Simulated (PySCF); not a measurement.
# C2H10BNSi: core binding energies at several levels of theory, part 3 of 3

PySCF 2.14.0. Atoms count from 0. Earlier steps stand in the parts before.

## Step 9: Core holes by ΔSCF: SCAN, X2C

The job: settings as JSON, then the geometry in Å.

```
{"job": {"kind": "xps", "basis": "def2-TZVP"}, "charge": 0, "multiplicity": 1}
C     -1.634685    -0.926993    -0.219974
Si    -0.178584     0.102782     0.411708
C     -0.557794     1.935033     0.132164
B      1.538214    -0.438461    -0.510892
N      2.621003    -0.939352     0.202090
H     -2.577243    -0.619397     0.260023
H     -1.749811    -0.800912    -1.308320
H     -1.486233    -1.999373    -0.019182
H     -0.057821    -0.124713     1.898972
H     -1.494202     2.225724     0.634162
H      0.248246     2.578758     0.516933
H     -0.670553     2.143365    -0.943769
H      1.665317    -0.342571    -1.716177
H      3.492509    -1.221936    -0.230418
H      2.614483    -1.058071     1.208057
```

Method: delta-SCF UKS SCAN, def2-TZVP on the ionised atom, pcseg-1 elsewhere, spin-free X2C.

Log:

```text
ground state, core basis on atom 0 (C), 141 functions
  cycle   1  E = -451.76974283  |g| = 6.27e-01
  cycle   2  E = -451.69218099  |g| = 8.20e-01
  cycle   3  E = -451.87218413  |g| = 7.77e-02
  cycle   4  E = -451.87369373  |g| = 3.63e-02
  cycle   5  E = -451.87401611  |g| = 1.17e-02
  cycle   6  E = -451.87404957  |g| = 3.43e-03
  cycle   7  E = -451.87405323  |g| = 1.01e-03
  cycle   8  E = -451.87405407  |g| = 2.73e-04
  E(ground) = -451.91496170 Eh
hole in C 1s of atom 0
  cycle   1  E = -440.65873008  |g| = 1.47e+00
  cycle   2  E = -440.14995852  |g| = 1.56e+00
  cycle   3  E = -441.15223208  |g| = 3.60e-01
  cycle   4  E = -441.20360445  |g| = 1.30e-01
  cycle   5  E = -441.21108899  |g| = 5.13e-02
  cycle   6  E = -441.21228520  |g| = 1.65e-02
  cycle   7  E = -441.21243944  |g| = 3.84e-03
  cycle   8  E = -441.21245042  |g| = 1.86e-03
  cycle   9  E = -441.21245402  |g| = 6.84e-04
  cycle  10  E = -441.21245366  |g| = 2.93e-04
  E(ion) = -441.25189927 Eh   <S^2> = 0.7661   hole on atom = 1.000   binding energy = 290.157 eV
ground state, core basis on atom 1 (Si), 143 functions
  cycle   1  E = -451.90162815  |g| = 4.11e-02
  cycle   2  E = -451.90157158  |g| = 3.42e-02
  cycle   3  E = -451.90179019  |g| = 1.00e-02
  cycle   4  E = -451.90181620  |g| = 2.32e-03
  cycle   5  E = -451.90181834  |g| = 7.02e-04
  cycle   6  E = -451.90181866  |g| = 2.66e-04
  E(ground) = -451.90148345 Eh
hole in Si 1s of atom 1
  cycle   1  E = -382.99690053  |g| = 2.95e+00
  cycle   2  E = -383.07398157  |g| = 1.70e+00
  cycle   3  E = -383.65710840  |g| = 6.58e-01
  cycle   4  E = -383.90957825  |g| = 2.50e-01
  cycle   5  E = -383.93169012  |g| = 1.35e-01
  cycle   6  E = -383.94145454  |g| = 1.29e-02
  cycle   7  E = -383.94150711  |g| = 8.61e-03
  cycle   8  E = -383.94154865  |g| = 1.88e-03
  cycle   9  E = -383.94155109  |g| = 5.35e-04
  cycle  10  E = -383.94155121  |g| = 1.74e-04
  E(ion) = -383.94909150 Eh   <S^2> = 0.7520   hole on atom = 1.000   binding energy = 1849.079 eV
hole in Si 2p of atom 1
  cycle   1  E = -447.67166516  |g| = 1.19e+00
  cycle   2  E = -447.49789572  |g| = 1.06e+00
  cycle   3  E = -447.92812587  |g| = 3.41e-01
  cycle   4  E = -447.98669913  |g| = 1.45e-01
  cycle   5  E = -447.99567089  |g| = 4.84e-02
  cycle   6  E = -447.99697585  |g| = 9.98e-03
  cycle   7  E = -447.99702878  |g| = 3.19e-03
  cycle   8  E = -447.99703351  |g| = 7.38e-04
  cycle   9  E = -447.99703429  |g| = 2.92e-04
  E(ion) = -448.00921708 Eh   <S^2> = 0.7520   hole on atom = 1.003   binding energy = 105.914 eV
  2p3/2 = 105.731 eV   2p1/2 = 106.342 eV
ground state, core basis on atom 3 (B), 141 functions
  cycle   1  E = -451.86875881  |g| = 3.20e-02
  cycle   2  E = -451.86863225  |g| = 3.34e-02
  cycle   3  E = -451.86892859  |g| = 1.11e-02
  cycle   4  E = -451.86895733  |g| = 3.33e-03
  cycle   5  E = -451.86896226  |g| = 4.99e-04
  E(ground) = -451.91050490 Eh
hole in B 1s of atom 3
  cycle   1  E = -444.28083779  |g| = 1.14e+00
  cycle   2  E = -442.47079098  |g| = 1.68e+00
  cycle   3  E = -444.41639354  |g| = 6.37e-01
  cycle   4  E = -444.62117138  |g| = 3.37e-01
  cycle   5  E = -444.66819640  |g| = 1.83e-01
  cycle   6  E = -444.68494395  |g| = 4.83e-02
  cycle   7  E = -444.68625418  |g| = 1.22e-02
  cycle   8  E = -444.68644116  |g| = 6.86e-03
  cycle   9  E = -444.68656571  |g| = 4.52e-03
  cycle  10  E = -444.68663367  |g| = 2.66e-03
  cycle  11  E = -444.68666190  |g| = 1.24e-03
  cycle  12  E = -444.68666719  |g| = 7.56e-04
  cycle  13  E = -444.68666745  |g| = 3.60e-04
  E(ion) = -444.72926517 Eh   <S^2> = 0.8155   hole on atom = 1.000   binding energy = 195.411 eV
ground state, core basis on atom 4 (N), 141 functions
  cycle   1  E = -451.88579383  |g| = 1.23e-02
  cycle   2  E = -451.88579608  |g| = 7.58e-03
  cycle   3  E = -451.88580833  |g| = 3.48e-03
  cycle   4  E = -451.88581151  |g| = 9.99e-04
  cycle   5  E = -451.88581329  |g| = 1.97e-04
  E(ground) = -451.92481454 Eh
hole in N 1s of atom 4
  cycle   1  E = -436.29335740  |g| = 1.80e+00
  cycle   2  E = -435.42316594  |g| = 1.95e+00
  cycle   3  E = -436.84232667  |g| = 4.96e-01
  cycle   4  E = -436.91897101  |g| = 2.90e-01
  cycle   5  E = -436.97137500  |g| = 6.90e-02
  cycle   6  E = -436.97378374  |g| = 1.28e-02
  cycle   7  E = -436.97389263  |g| = 3.75e-03
  cycle   8  E = -436.97390371  |g| = 8.96e-04
  cycle   9  E = -436.97390601  |g| = 4.20e-04
  E(ion) = -437.01192043 Eh   <S^2> = 0.7634   hole on atom = 1.000   binding energy = 405.801 eV
```

Wall time 35 s (1 thread of Arm Neoverse V1, shared host); peak memory 0.56 GiB.

Binding energies by hole, beside the orbital energy of the ground state; the difference holds orbital relaxation and, for a density functional, its self-interaction error:

```tsv
hole	stands for	environment	ΔSCF (eV; 2p as the shell's mean)	−ε (eV)	⟨S²⟩
C1s on C0	C0, C2	methyl carbon bonded to Si	290.16	272.8	0.766
Si1s on Si1	Si1	silicon bonded to 2 C, B, H	1849.08	1793.2	0.752
Si2p on Si1	Si1	silicon bonded to 2 C, B, H	105.93	95.2	0.752
B1s on B3	B3	boron bonded to N, Si, H	195.41	179.5	0.816
N1s on N4	N4	nitrogen bonded to B, 2 H	405.80	386.1	0.763
```

Each hole run stands for the others of its class of like atoms.

With the spin-orbit splitting: Si1 2p3/2 105.73, 2p1/2 106.34 eV. The table gives each 2p level as the mean over the whole 2p shell (two parts 2p3/2, one part 2p1/2), which differs a little from the single hole in the log.

## Step 10: Core holes by ΔSCF: SCAN, non-relativistic

Settings changed since step 9:

```diff
@@ -1,2 +1,2 @@
-{"job": {"kind": "xps", "basis": "def2-TZVP"}, "charge": 0, "multiplicity": 1}
+{"job": {"kind": "xps", "x2c": false}, "charge": 0, "multiplicity": 1}
 C     -1.634685    -0.926993    -0.219974
```

Method: delta-SCF UKS SCAN, pcX-2 on the ionised atom, pcseg-1 elsewhere, non-relativistic.

Log:

```text
ground state, core basis on atom 0 (C), 155 functions
  cycle   1  E = -451.15659625  |g| = 6.28e-01
  cycle   2  E = -451.08002356  |g| = 8.19e-01
  cycle   3  E = -451.25856509  |g| = 7.84e-02
  cycle   4  E = -451.25998905  |g| = 4.03e-02
  cycle   5  E = -451.26039173  |g| = 1.23e-02
  cycle   6  E = -451.26042706  |g| = 3.90e-03
  cycle   7  E = -451.26043101  |g| = 1.12e-03
  cycle   8  E = -451.26043294  |g| = 2.79e-04
  E(ground) = -451.30110269 Eh
hole in C 1s of atom 0
  cycle   1  E = -440.04781810  |g| = 1.50e+00
  cycle   2  E = -439.49088438  |g| = 1.73e+00
  cycle   3  E = -440.57769555  |g| = 3.10e-01
  cycle   4  E = -440.60925366  |g| = 1.32e-01
  cycle   5  E = -440.61625943  |g| = 5.92e-02
  cycle   6  E = -440.61777195  |g| = 1.76e-02
  cycle   7  E = -440.61792778  |g| = 6.40e-03
  cycle   8  E = -440.61795157  |g| = 2.05e-03
  cycle   9  E = -440.61795494  |g| = 7.70e-04
  cycle  10  E = -440.61795606  |g| = 3.74e-04
  E(ion) = -440.65744220 Eh   <S^2> = 0.7674   hole on atom = 1.000   binding energy = 289.629 eV
ground state, core basis on atom 1 (Si), 166 functions
  cycle   1  E = -451.29835793  |g| = 2.57e-02
  cycle   2  E = -451.29831647  |g| = 2.00e-02
  cycle   3  E = -451.29840774  |g| = 9.03e-03
  cycle   4  E = -451.29843001  |g| = 2.80e-03
  cycle   5  E = -451.29842999  |g| = 4.97e-04
  E(ground) = -451.29868203 Eh
hole in Si 1s of atom 1
  cycle   1  E = -382.58021465  |g| = 4.32e+00
  cycle   2  E = -382.69008007  |g| = 2.12e+00
  cycle   3  E = -383.27241601  |g| = 7.79e-01
  cycle   4  E = -383.56724431  |g| = 3.70e-01
  cycle   5  E = -383.62398245  |g| = 1.75e-01
  cycle   6  E = -383.63946004  |g| = 2.51e-02
  cycle   7  E = -383.63964030  |g| = 1.44e-02
  cycle   8  E = -383.63974647  |g| = 5.03e-03
  cycle   9  E = -383.63976185  |g| = 6.40e-04
  cycle  10  E = -383.63976152  |g| = 1.98e-04
  E(ion) = -383.64679436 Eh   <S^2> = 0.7522   hole on atom = 1.000   binding energy = 1840.902 eV
hole in Si 2p of atom 1
  cycle   1  E = -447.07133293  |g| = 1.23e+00
  cycle   2  E = -446.90582949  |g| = 1.13e+00
  cycle   3  E = -447.34470447  |g| = 3.15e-01
  cycle   4  E = -447.39019396  |g| = 1.54e-01
  cycle   5  E = -447.40013950  |g| = 5.50e-02
  cycle   6  E = -447.40178896  |g| = 1.07e-02
  cycle   7  E = -447.40183714  |g| = 5.34e-03
  cycle   8  E = -447.40185346  |g| = 7.85e-04
  cycle   9  E = -447.40185407  |g| = 3.56e-04
  E(ion) = -447.41351599 Eh   <S^2> = 0.7523   hole on atom = 1.002   binding energy = 105.721 eV
  2p3/2 = 105.536 eV   2p1/2 = 106.153 eV
ground state, core basis on atom 3 (B), 155 functions
  cycle   1  E = -451.25397167  |g| = 4.04e-02
  cycle   2  E = -451.25386002  |g| = 3.10e-02
  cycle   3  E = -451.25407103  |g| = 1.69e-02
  cycle   4  E = -451.25414297  |g| = 5.70e-03
  cycle   5  E = -451.25414936  |g| = 6.50e-04
  cycle   6  E = -451.25414849  |g| = 2.07e-04
  E(ground) = -451.29616232 Eh
hole in B 1s of atom 3
  cycle   1  E = -443.66791983  |g| = 1.16e+00
  cycle   2  E = -441.76640019  |g| = 1.87e+00
  cycle   3  E = -443.86199263  |g| = 5.87e-01
  cycle   4  E = -444.01449192  |g| = 3.71e-01
  cycle   5  E = -444.07284651  |g| = 1.66e-01
  cycle   6  E = -444.08587278  |g| = 4.43e-02
  cycle   7  E = -444.08699913  |g| = 1.15e-02
  cycle   8  E = -444.08717604  |g| = 7.51e-03
  cycle   9  E = -444.08727814  |g| = 4.77e-03
  cycle  10  E = -444.08734459  |g| = 2.84e-03
  cycle  11  E = -444.08737640  |g| = 1.39e-03
  cycle  12  E = -444.08738032  |g| = 7.73e-04
  cycle  13  E = -444.08738037  |g| = 4.44e-04
  E(ion) = -444.12941146 Eh   <S^2> = 0.8263   hole on atom = 1.000   binding energy = 195.017 eV
ground state, core basis on atom 4 (N), 155 functions
  cycle   1  E = -451.27289955  |g| = 4.47e-02
  cycle   2  E = -451.27289519  |g| = 1.08e-02
  cycle   3  E = -451.27289499  |g| = 1.08e-02
  cycle   4  E = -451.27293165  |g| = 9.91e-04
  cycle   5  E = -451.27293353  |g| = 2.44e-04
  E(ground) = -451.31155820 Eh
hole in N 1s of atom 4
  cycle   1  E = -435.68565935  |g| = 1.85e+00
  cycle   2  E = -434.77058331  |g| = 2.14e+00
  cycle   3  E = -436.28196130  |g| = 4.45e-01
  cycle   4  E = -436.32125401  |g| = 3.12e-01
  cycle   5  E = -436.38405751  |g| = 6.38e-02
  cycle   6  E = -436.38612831  |g| = 1.35e-02
  cycle   7  E = -436.38624935  |g| = 4.10e-03
  cycle   8  E = -436.38626159  |g| = 9.12e-04
  cycle   9  E = -436.38626261  |g| = 4.46e-04
  E(ion) = -436.42414598 Eh   <S^2> = 0.7644   hole on atom = 1.000   binding energy = 405.107 eV
```

It took 36 s on 1 thread of Arm Neoverse V1, shared host; peak memory 0.56 GiB.

The holes in one table. −ε is the ground-state orbital energy:

```tsv
hole	stands for	environment	ΔSCF (eV; 2p as the shell's mean)	−ε (eV)	⟨S²⟩
C1s on C0	C0, C2	methyl carbon bonded to Si	289.63	272.8	0.767
Si1s on Si1	Si1	silicon bonded to 2 C, B, H	1840.90	1788.1	0.752
Si2p on Si1	Si1	silicon bonded to 2 C, B, H	105.74	95.2	0.752
B1s on B3	B3	boron bonded to N, Si, H	195.02	179.5	0.826
N1s on N4	N4	nitrogen bonded to B, 2 H	405.11	386.1	0.764
```

Each hole run stands for the others of its class of like atoms.

With the spin-orbit splitting: Si1 2p3/2 105.54, 2p1/2 106.15 eV. The table gives each 2p level as the mean over the whole 2p shell (two parts 2p3/2, one part 2p1/2), which differs a little from the single hole in the log.

## Step 11: Outcome

This closing draws on all 3 parts.

| quantity | value |
| --- | --- |
| point group | Cs |
| rotational constants (main isotopes) | 5.17, 2.25, 1.77 GHz |
| C1s binding energies, SCAN/pcX-2 | C0 289.73 eV |
| Si1s binding energies, SCAN/pcX-2 | Si1 1845.25 eV |
| Si2p binding energies, SCAN/pcX-2 | Si1 105.70 eV |
| B1s binding energies, SCAN/pcX-2 | B3 195.06 eV |
| N1s binding energies, SCAN/pcX-2 | N4 405.32 eV |
| C1s binding energies, B3LYP/pcX-2 | C0 289.80 eV |
| Si1s binding energies, B3LYP/pcX-2 | Si1 1843.91 eV |
| Si2p binding energies, B3LYP/pcX-2 | Si1 105.70 eV |
| B1s binding energies, B3LYP/pcX-2 | B3 195.32 eV |
| N1s binding energies, B3LYP/pcX-2 | N4 405.26 eV |
| C1s binding energies, PBE0/pcX-2 | C0 289.27 eV |
| Si1s binding energies, PBE0/pcX-2 | Si1 1843.09 eV |
| Si2p binding energies, PBE0/pcX-2 | Si1 105.38 eV |
| B1s binding energies, PBE0/pcX-2 | B3 194.70 eV |
| N1s binding energies, PBE0/pcX-2 | N4 404.77 eV |
| C1s binding energies, PBE/pcX-2 | C0 288.90 eV |
| Si1s binding energies, PBE/pcX-2 | Si1 1841.95 eV |
| Si2p binding energies, PBE/pcX-2 | Si1 105.05 eV |
| B1s binding energies, PBE/pcX-2 | B3 194.24 eV |
| N1s binding energies, PBE/pcX-2 | N4 404.46 eV |
| C1s binding energies, HF/pcX-2 | C0 289.58 eV |
| Si1s binding energies, HF/pcX-2 | Si1 1846.07 eV |
| Si2p binding energies, HF/pcX-2 | Si1 105.14 eV |
| N1s binding energies, HF/pcX-2 | N4 404.85 eV |
| C1s binding energies, SCAN/pcX-1 | C0 289.73 eV |
| Si1s binding energies, SCAN/pcX-1 | Si1 1845.32 eV |
| Si2p binding energies, SCAN/pcX-1 | Si1 105.86 eV |
| B1s binding energies, SCAN/pcX-1 | B3 195.05 eV |
| N1s binding energies, SCAN/pcX-1 | N4 405.34 eV |
| C1s binding energies, SCAN/def2-TZVP | C0 290.16 eV |
| Si1s binding energies, SCAN/def2-TZVP | Si1 1849.08 eV |
| Si2p binding energies, SCAN/def2-TZVP | Si1 105.93 eV |
| B1s binding energies, SCAN/def2-TZVP | B3 195.41 eV |
| N1s binding energies, SCAN/def2-TZVP | N4 405.80 eV |
| C1s binding energies, SCAN/pcX-2, non-relativistic | C0 289.63 eV |
| Si1s binding energies, SCAN/pcX-2, non-relativistic | Si1 1840.90 eV |
| Si2p binding energies, SCAN/pcX-2, non-relativistic | Si1 105.74 eV |
| B1s binding energies, SCAN/pcX-2, non-relativistic | B3 195.02 eV |
| N1s binding energies, SCAN/pcX-2, non-relativistic | N4 405.11 eV |

**Reading.** Single values in the summary come from the first sound run of each kind (SCAN/pcX-2), which need not be the best level. The start of the PBE0/def2-SVP relaxation was shaken at random by about 0.01 Å, so part of the energy gained, and of the first lengths quoted, undoes that. Relaxing lowered the energy by 0.204 eV in 9 steps; the close pair that moved most is C0–H7, from 1.054 to 1.101 Å. No frequency check was run at this level, so the end point may be a saddle.
